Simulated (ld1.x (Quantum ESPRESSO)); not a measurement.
# Au: variants of one ultrasoft potential, part 2 of 2

Aim: generate and test one potential in full, then change one design choice at a time and see what happens to hardness, ghosts and transferability.

ld1.x (Quantum ESPRESSO) 7.5; first potential LDA (PZ), scalar-relativistic. The steps go on from the part before.

## (6) Variant: fully relativistic

The input, Au.in:

```
 &input
   title='Au', zed=79., rel=2, dft='PZ', iswitch=3,
   config='[Xe] 4f14 5d10 6s0.5 6p0.5', rel_dist='average',
   nld=7, rlderiv=2.75, eminld=-8.0, emaxld=5.0, deld=0.04
 /
 &inputp
   pseudotype=3, tm=.true., lloc=-1, rcloc=2.50,
   nlcc=.false.,
   file_pseudopw='Au.UPF', file_wfcaegen='ae.wfc', file_wfcncgen='nc.wfc', file_beta='beta', file_chi='chi', file_wfcusgen='us.wfc'
 /
8
6S  1  0   0.50   0.00  2.15  2.40  0.0
6S  1  0   0.00  -0.15  2.15  2.40  0.0
6P  2  1   0.50   0.00  1.90  2.55  0.0
6P  2  1   0.00   4.05  1.90  2.55  0.0
5D  3  2  10.00   0.00  1.80  1.95  0.0
5D  3  2   0.00   4.15  1.80  1.95  0.0
4F  4  3  14.00   0.00  0.70  0.85  0.0
4F  4  3   0.00  -2.15  0.70  0.85  0.0
 &test
   configts(1)='4f14 5d10 6s0.5 6p0.5'
 /
```

Run with:

```console
$ ld1.x < Au.in > Au.out
```

Output in Au.out (without the banner and most projector matrices):

```text
     Program LD1 v.7.5
     --------------------------- All-electron run ----------------------------

     Au
     dirac relativistic calculation

     atomic number is 79.00
     dft =PZ   lsd =0 sic =0 latt =0  beta=0.20 tr2=1.0E-14
     Exchange-correlation= PZ
                           (   1   1   0   0   0   0   0)
     mesh =1279 r(mesh) = 100.03820 a.u. xmin = -7.00 dx = 0.01250
     1 Ry =  13.60569312 eV, c = 137.03599908

     n l j   nl                  e(Ry)          e(Ha)          e(eV)
     Spin orbit split results
     1 0 0.5 1S 1( 2.00)     -5923.4740     -2961.7370    -80592.9696
     2 0 0.5 2S 1( 2.00)     -1044.4606      -522.2303    -14210.6101
     2 1 0.5 2P 1( 2.00)     -1001.7612      -500.8806    -13629.6560
     2 1 1.5 2P 1( 4.00)      -866.9687      -433.4843    -11795.7100
     3 0 0.5 3S 1( 2.00)      -246.5309      -123.2655     -3354.2244
     3 1 0.5 3P 1( 2.00)      -227.3153      -113.6576     -3092.7818
     3 1 1.5 3P 1( 4.00)      -197.5770       -98.7885     -2688.1721
     4 0 0.5 4S 1( 2.00)       -53.5222       -26.7611      -728.2065
     4 1 0.5 4P 1( 2.00)       -45.3331       -22.6665      -616.7882
     4 1 1.5 4P 1( 4.00)       -38.1830       -19.0915      -519.5063
     3 2 1.5 3D 1( 4.00)      -165.6076       -82.8038     -2253.2059
     3 2 2.5 3D 1( 6.00)      -159.2120       -79.6060     -2166.1900
     5 0 0.5 5S 1( 2.00)        -8.0574        -4.0287      -109.6261
     5 1 0.5 5P 1( 2.00)        -5.3924        -2.6962       -73.3672
     5 1 1.5 5P 1( 4.00)        -4.1670        -2.0835       -56.6946
     4 2 1.5 4D 1( 4.00)       -24.7698       -12.3849      -337.0108
     4 2 2.5 4D 1( 6.00)       -23.4384       -11.7192      -318.8960
     4 3 2.5 4F 1( 6.00)        -6.2170        -3.1085       -84.5864
     4 3 3.5 4F 1( 8.00)        -5.9366        -2.9683       -80.7711
     5 2 1.5 5D 1( 4.00)        -0.6740        -0.3370        -9.1696
     5 2 2.5 5D 1( 6.00)        -0.5600        -0.2800        -7.6191
     6 0 0.5 6S 1( 0.50)        -0.5096        -0.2548        -6.9341
     6 1 0.5 6P 1( 0.17)        -0.1472        -0.0736        -2.0032
     6 1 1.5 6P 1( 0.33)        -0.1023        -0.0511        -1.3914
     Averaged results
     1 0     1S 1( 2.00)     -5923.4740     -2961.7370    -80592.9696
     2 0     2S 1( 2.00)     -1044.4606      -522.2303    -14210.6101
     2 1     2P 1( 6.00)      -911.8995      -455.9498    -12407.0253
     3 0     3S 1( 2.00)      -246.5309      -123.2655     -3354.2244
     3 1     3P 1( 6.00)      -207.4898      -103.7449     -2823.0420
     4 0     4S 1( 2.00)       -53.5222       -26.7611      -728.2065
     4 1     4P 1( 6.00)       -40.5664       -20.2832      -551.9336
     3 2     3D 1(10.00)      -161.7702       -80.8851     -2200.9963
     5 0     5S 1( 2.00)        -8.0574        -4.0287      -109.6261
     5 1     5P 1( 6.00)        -4.5754        -2.2877       -62.2521
     4 2     4D 1(10.00)       -23.9710       -11.9855      -326.1419
     4 3     4F 1(14.00)        -6.0567        -3.0284       -82.4062
     5 2     5D 1(10.00)        -0.6056        -0.3028        -8.2393
     6 0     6S 1( 0.50)        -0.5096        -0.2548        -6.9341
     6 1     6P 1( 0.50)        -0.1173        -0.0586        -1.5953

     final scf error:  5.9E-15 reached in  32 iterations

     Etot =  -38074.898200 Ry,  -19037.449100 Ha, -518035.380598 eV

     Ekin =   43747.971664 Ry,   21873.985832 Ha,  595221.477220 eV
     Encl =  -95932.796334 Ry,  -47966.398167 Ha,-1305232.187350 eV
     Eh   =   14819.529800 Ry,    7409.764900 Ha,  201629.974688 eV
     Exc  =    -709.603331 Ry,    -354.801665 Ha,   -9654.645156 eV

     normalization and overlap integrals

     s(1S/1S) =  1.000000  <r> =   0.0169  <r2> =    0.0004  r(max) =   0.0104
     s(2S/2S) =  1.000000  <r> =   0.0705  <r2> =    0.0059  r(max) =   0.0604
     s(2P/2P) =  1.000000  <r> =   0.0580  <r2> =    0.0042  r(max) =   0.0447
     s(2P/2P) =  1.000000  <r> =   0.0665  <r2> =    0.0054  r(max) =   0.0520
     s(3S/3S) =  1.000000  <r> =   0.1834  <r2> =    0.0386  r(max) =   0.1704
     s(3P/3P) =  1.000000  <r> =   0.1737  <r2> =    0.0352  r(max) =   0.1581
     s(3P/3P) =  1.000000  <r> =   0.1894  <r2> =    0.0416  r(max) =   0.1726
     s(4S/4S) =  1.000000  <r> =   0.4071  <r2> =    0.1873  r(max) =   0.3841
     s(4P/4P) =  1.000000  <r> =   0.4095  <r2> =    0.1911  r(max) =   0.3793
     s(4P/4P) =  1.000000  <r> =   0.4438  <r2> =    0.2240  r(max) =   0.4140
     s(3D/3D) =  1.000000  <r> =   0.1649  <r2> =    0.0319  r(max) =   0.1361
     s(3D/3D) =  1.000000  <r> =   0.1697  <r2> =    0.0337  r(max) =   0.1395
     s(5S/5S) =  1.000000  <r> =   0.9268  <r2> =    0.9646  r(max) =   0.8441
     s(5P/5P) =  1.000000  <r> =   1.0024  <r2> =    1.1372  r(max) =   0.8986
     s(5P/5P) =  1.000000  <r> =   1.1031  <r2> =    1.3795  r(max) =   0.9807
     s(4D/4D) =  1.000000  <r> =   0.4521  <r2> =    0.2365  r(max) =   0.4038
     s(4D/4D) =  1.000000  <r> =   0.4634  <r2> =    0.2483  r(max) =   0.4140
     s(4F/4F) =  1.000000  <r> =   0.4953  <r2> =    0.2975  r(max) =   0.3746
     s(4F/4F) =  1.000000  <r> =   0.5023  <r2> =    0.3061  r(max) =   0.3793
     s(5D/5D) =  1.000000  <r> =   1.5624  <r2> =    2.9374  r(max) =   1.1979
     s(5D/5D) =  1.000000  <r> =   1.6451  <r2> =    3.2810  r(max) =   1.2282
     s(6S/6S) =  1.000000  <r> =   2.7985  <r2> =    9.0120  r(max) =   2.2946
     s(6P/6P) =  1.000000  <r> =   4.1120  <r2> =   20.2558  r(max) =   3.0589
     s(6P/6P) =  1.000000  <r> =   4.8589  <r2> =   28.3620  r(max) =   3.5986

     ------------------------ End of All-electron run ------------------------

     --------------------- Generating US pseudopotential ---------------------

      Generating local potential from pseudized AE potential:
      Matching radius rcloc =   2.5000

      Local pseudo, rcloc= 2.473 Estimated cut-off energy=     4.09 Ry

     Fully relativistic calculation: |psi|^2

     Wfc 6S LC norm =  0.99993762 SC norm =  0.00006010 missing  0.00000228

     Wfc 6P LC norm =  0.99997321 SC norm =  0.00002663 missing  0.00000017

     Wfc 6P LC norm =  0.99998165 SC norm =  0.00001533 missing  0.00000302

     Wfc 5D LC norm =  0.99977903 SC norm =  0.00022093 missing  0.00000004

     Wfc 5D LC norm =  0.99979864 SC norm =  0.00019996 missing  0.00000140

     Wfc 4F LC norm =  0.99865847 SC norm =  0.00134153 missing  0.00000000

     Wfc 4F LC norm =  0.99868627 SC norm =  0.00131373 missing  0.00000000

      Wfc   6S  rcut= 2.129  Using Troullier-Martins method
      Wfc-us  6S rcutus= 2.412  Estimated cut-off energy=     7.77 Ry

      Wfc   6S  rcut= 2.129  Using Troullier-Martins method
      Wfc-us  6S rcutus= 2.412  Estimated cut-off energy=     8.34 Ry

      Wfc   6P  rcut= 1.879  Using Troullier-Martins method
      Wfc-us  6P rcutus= 2.536  Estimated cut-off energy=    11.27 Ry

      Wfc   6P  rcut= 1.879  Using Troullier-Martins method
      Wfc-us  6P rcutus= 2.536  Estimated cut-off energy=    10.95 Ry

      Wfc   6P  rcut= 1.879  Using Troullier-Martins method
      Wfc-us  6P rcutus= 2.536  Estimated cut-off energy=    21.64 Ry

      Wfc   6P  rcut= 1.879  Using Troullier-Martins method
      Wfc-us  6P rcutus= 2.536  Estimated cut-off energy=    19.58 Ry

      Wfc   5D  rcut= 1.787  Using Troullier-Martins method
      Wfc-us  5D rcutus= 1.926  Estimated cut-off energy=    31.49 Ry

      Wfc   5D  rcut= 1.787  Using Troullier-Martins method
      Wfc-us  5D rcutus= 1.926  Estimated cut-off energy=    31.33 Ry

      Wfc   5D  rcut= 1.787  Using Troullier-Martins method
      Wfc-us  5D rcutus= 1.926  Estimated cut-off energy=    26.82 Ry

      Wfc   5D  rcut= 1.787  Using Troullier-Martins method
      Wfc-us  5D rcutus= 1.926  Estimated cut-off energy=    58.51 Ry

      Wfc   4F  rcut= 0.709  Using Troullier-Martins method
      Wfc-us  4F rcutus= 0.844  Estimated cut-off energy=   226.98 Ry

      Wfc   4F  rcut= 0.709  Using Troullier-Martins method
      Wfc-us  4F rcutus= 0.844  Estimated cut-off energy=   226.71 Ry

      Wfc   4F  rcut= 0.709  Using Troullier-Martins method
      Wfc-us  4F rcutus= 0.844  Estimated cut-off energy=   346.26 Ry

      Wfc   4F  rcut= 0.709  Using Troullier-Martins method
      Wfc-us  4F rcutus= 0.844  Estimated cut-off energy=   335.75 Ry

     ------------------- End of pseudopotential generation -------------------

     [... the all-electron block is printed once more ...]


     Computing logarithmic derivative in   2.75061
     Computing logarithmic derivative in   2.75061
     Computing the partial wave expansion
     R is outside the sphere for l=    0 j= 0.50
     R is outside the sphere for l=    0 j= 0.50
     R is outside the sphere for l=    1 j= 0.50
     R is outside the sphere for l=    1 j= 0.50
     R is outside the sphere for l=    1 j= 1.50
     R is outside the sphere for l=    1 j= 1.50
     R is outside the sphere for l=    2 j= 1.50
     R is outside the sphere for l=    2 j= 1.50
     R is outside the sphere for l=    2 j= 2.50
     R is outside the sphere for l=    2 j= 2.50
     R is outside the sphere for l=    3 j= 2.50
     R is outside the sphere for l=    3 j= 2.50
     R is outside the sphere for l=    3 j= 3.50
     R is outside the sphere for l=    3 j= 3.50

     ---------------------- Testing the pseudopotential ----------------------

     Au
     dirac relativistic calculation

     atomic number is 79.00   valence charge is 25.00
     dft =PZ   lsd =0 sic =0 latt =0  beta=0.20 tr2=1.0E-14
     mesh =1279 r(mesh) = 100.03820 xmin = -7.00 dx = 0.01250

     n l  j  nl             e AE (Ry)       e PS (Ry)    De AE-PS (Ry)
     4 3 2.5 4F   1( 6.00)       -6.21699       -6.21699        0.00000
     4 3 3.5 4F   1( 8.00)       -5.93657       -5.93657        0.00000
     3 2 1.5 5D   1( 4.00)       -0.67396       -0.67396        0.00000
     3 2 2.5 5D   1( 6.00)       -0.55999       -0.56000        0.00000
     1 0 0.5 6S   1( 0.50)       -0.50965       -0.50965        0.00000
     2 1 0.5 6P   1( 0.17)       -0.14723       -0.14723       -0.00000
     2 1 1.5 6P   1( 0.33)       -0.10226       -0.10226        0.00000

     eps = 2.5E-16  iter =  4

     Etot =  -38074.898200 Ry,  -19037.449100 Ha, -518035.380598 eV
     Etotps =  -699.025192 Ry,    -349.512596 Ha,   -9510.722252 eV

     Ekin =     286.010273 Ry,     143.005136 Ha,    3891.368003 eV
     Encl =   -1293.303380 Ry,    -646.651690 Ha,  -17596.288899 eV
     Ehrt =     625.985153 Ry,     312.992577 Ha,    8516.961893 eV
     Ecxc =     -56.854297 Ry,     -28.427149 Ha,    -773.542123 eV
     Epseu=    -260.862941 Ry,    -130.431471 Ha,   -3549.221126 eV

     ---------------------- End of pseudopotential test ----------------------
```

It took 2.2 s on 1 thread, shared host. (Generation and the later configuration tests together.)

The new file went through the configuration test as well (its log is not shown).

The input, Au.test.in:

```
 &input
   title='Au', zed=79., rel=2, dft='PZ', iswitch=2,
   config='[Xe] 4f14 5d10 6s0.5 6p0.5', rel_dist='average'
 /
 &test
   file_pseudo='Au.UPF', nconf=8,
   configts(1)='4f14 5d10 6s0.5 6p0.5',
   configts(2)='4f14 5d10 6s1 6p0',
   configts(3)='4f14 5d10 6s0 6p0',
   configts(4)='4f14 5d9 6s0 6p0',
   configts(5)='4f14 5d10 6s0.5 6p0',
   configts(6)='4f14 5d9 6s1 6p1',
   configts(7)='4f14 5d7 6s0 6p0',
   configts(8)='4f14 5d9 6s2 6p0'
 /
```

7 tests gave no usable energy difference (4f14 5d10 6s1 6p0; 4f14 5d10 6s0 6p0; 4f14 5d9 6s0 6p0; 4f14 5d10 6s0.5 6p0; others); the test run stopped with "negative rho".

## (7) Results

This closing draws on all 2 parts.

Cutoffs, loose and tight: the cutoffs (Ry, on a coarse ladder) from which the occupation-weighted sum of valence levels, in a spherical-Bessel basis at the reference potential, stays within 10 and 1 mRy of its value at 400 Ry; empty and scattering waves don't count. Test errors are all-electron less pseudo; runs with another core, reference, functional or relativity have tests of their own. The phase difference is the largest within 1 Ry of zero, over the channels with partial waves. A dash means not determined. The table holds 7 more runs of the series, not printed above.

```csv
change,outcome,"cutoff, loose","cutoff, tight",bound ghosts,largest test error (meV),phase difference near zero (rad),lowest overlap eigenvalue (Bessel basis)
first potential,generated,–,–,not determined,none usable,0.069,0.308
fully relativistic,generated,–,–,not determined,none usable,0.079,0.187
"reference 4f14 5d10 6s1 6p0; waves 6p (bound, empty): rcut 1.90, rcutus 2.55 bohr",generated,–,–,not determined,none usable,0.051,0.177
"all radii scaled by 0.98 (s 2.36, p 2.50, d 1.92, f 0.84 bohr); local potential all-electron potential smoothed inside 2.46 bohr (lloc = -1)",generated,–,–,not determined,none usable,0.066,0.297
"waves 6p (bound): rcut 1.90, rcutus 2.28 bohr; 6p channel at 4.05 Ry: rcut 1.90, rcutus 2.28 bohr",generated,–,–,not determined,none usable,0.067,0.308
"augmentation PSQ, radius 0.65 bohr",generated,300 Ry,over 300 Ry,none,none usable,0.001,0.365
"waves 4f (bound): rcut 0.70, rcutus 1.06 bohr; 4f channel at -2.15 Ry: rcut 0.70, rcutus 1.06 bohr",generated,–,–,not determined,-3.6 (8 tests unsolved),0.069,0.207
local potential all-electron potential smoothed inside 2.30 bohr (lloc = -1),generated,–,–,not determined,-150 (5 tests unsolved),0.079,0.297
"core [Xe] 4f14, valence charge 11; reference 5d10 6s0.75 6p0; waves now 6s (bound): rcut 1.65, rcutus 1.90 bohr; 6s channel at -0.15 Ry: rcut 1.65, rcutus 1.90 bohr; 6p (bound, empty): rcut 2.50, rcutus 3.30 bohr; 6p channel at 4.05 Ry: rcut 2.50, rcutus 3.30 bohr; 5d (bound): rcut 1.90, rcutus 2.10 bohr; 5d channel at 4.15 Ry: rcut 1.90, rcutus 2.10 bohr; local potential all-electron potential smoothed inside 2.30 bohr (lloc = -1); core correction Bessel-smoothed model core inside 0.95 bohr (was none)",failed: run_pseudo: Errors in PS-KS equation,–,–,–,–,–,–
```

In words: 1 of the changes stops the generator.

The first potential by itself. The test run broke off, so later configurations gave nothing; no test gave an energy difference. Even at 400 Ry an occupied level stays 644 mRy from its reference, so no cutoffs are read; the levels have long settled, so the basis size isn't the cause: the level found isn't the valence state, or the test fails for this file. Ghosts could not be judged.
